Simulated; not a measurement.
# LiAg3: the cost of one run

Method: DFT PBEsol, scalar-relativistic, plane waves, PAW.

2 further runs of the same task are left out: 1 that didn't finish, 1 set aside as unsound or not needed.

### Step 1. The structure to begin with

It takes space group Pm-3m (No. 221, cubic). The conventional cell has a = 3.973 Å, b = 3.973 Å, c = 3.973 Å, α = 90.00°, β = 90.00°, γ = 90.00°. Li (site symmetry m-3m) is surrounded by 12 Au at 2.81 Å. Around Au (site symmetry 4/mmm) lie 4 Li at 2.81 Å and 8 Au at 2.81 Å.

As a file:

```cif
data_structure
_symmetry_space_group_name_H-M 'P 1'
_symmetry_Int_Tables_number 1
_cell_length_a 3.9730
_cell_length_b 3.9730
_cell_length_c 3.9730
_cell_angle_alpha 90.000
_cell_angle_beta 90.000
_cell_angle_gamma 90.000
_cell_volume 62.71
loop_
_atom_site_label
_atom_site_type_symbol
_atom_site_fract_x
_atom_site_fract_y
_atom_site_fract_z
_atom_site_occupancy
Li1 Li 0.00000 0.00000 0.00000 1
Au1 Au 0.00000 0.50000 0.50000 1
Au2 Au 0.50000 0.00000 0.50000 1
Au3 Au 0.50000 0.50000 0.00000 1
```

The structure comes from the Crystallography Open Database.

### Step 2. Substitution of an element, cell strained: Au → Ag, first probe

The change: Ag takes all sites of Au, and lengths are scaled by 1.030 as a first guess of the size; strain xx, yy, zz, yz, xz, xy = +4.5, +4.5, +4.5, +0.0, +0.0, +0.0 %.

input.yaml reads:

```yaml
crystal:
  lattice:
    - [4.2774317773, 0.0, 0.0]
    - [0.0, 4.2774317773, 0.0]
    - [0.0, 0.0, 4.2774317773]
  atoms:
    - { symbol: Li, position: [0.0, 0.0, 0.0] }
    - { symbol: Ag, position: [0.0, 0.5, 0.5] }
    - { symbol: Ag, position: [0.5, 0.0, 0.5] }
    - { symbol: Ag, position: [0.5, 0.5, 0.0] }
basis:
  ecutwfc: 420
kpoints:
  mp_grid: { grid: [4, 4, 4] }
hamiltonian:
  xc: pbesol
scf:
  occupations: { method: gaussian, width: 0.1 }
output:
  forces: true
  stress: true
  eigenvalues: true
```

Started as:

```bash
$ dft run input.yaml --threads 1 --pin off --max-ram 1331MiB --backend cpu --events-out ev --progress --plain --runs-dir out
```

What time and memory should one allow on 1 thread of an x86-64 CPU, shared host?

About 1.7 s, with a peak of 0.37 GiB.
